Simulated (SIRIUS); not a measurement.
Crystal: IrRu.

```
CELL_PARAMETERS angstrom
2.75769 0.00000 0.00000
0.00000 2.75769 0.00000
0.00000 0.00000 3.89974
ATOMIC_POSITIONS crystal
Ru 0.00000 0.00000 0.00000
Ir 0.50000 0.50000 0.50000
```

The cell was built by a generator and needn't be a form met in nature.

* Program: SIRIUS 7.12.0
* Task: single point
* Functional: PBE
* Potentials or basis: all-electron FP-LAPW
* Cutoff: 183 eV
* Basis: apw+lo standard
* k mesh: 10 × 10 × 7
* Occupations: fermi-dirac, width 0.05 eV
* Spin: no spin polarisation

On this cell: largest force under 0.003 eV/Å; band gap on the k mesh none (metal or under the smearing width).

The same run follows on a disturbed copy (atoms moved at random):

```
Ru Ir
1.0
     2.75769    0.00000    0.00000
     0.00000    2.75769    0.00000
     0.00000    0.00000    3.89974
Ru Ir
1 1
Direct
  0.98113 0.99492 0.99624
  0.46879 0.48794 0.49103
```

Problem. What changes?

Solution. The energy (extrapolated to zero smearing) moves by +1.9 meV/atom; largest force 0.174 eV/Å; band gap on the k mesh none (metal or under the smearing width).

Forces on the atoms (eV/Å):
```
Ru  -0.135 -0.076 -0.080
Ir   0.134  0.076  0.080
```

Of two timed runs behind this (PBE single point; inputs of 2 atoms), the shorter took 1.8 min of wall time and the longer 4.9 min, on one thread of Arm Neoverse V2. The hosts were shared with other jobs, which can slow a run.
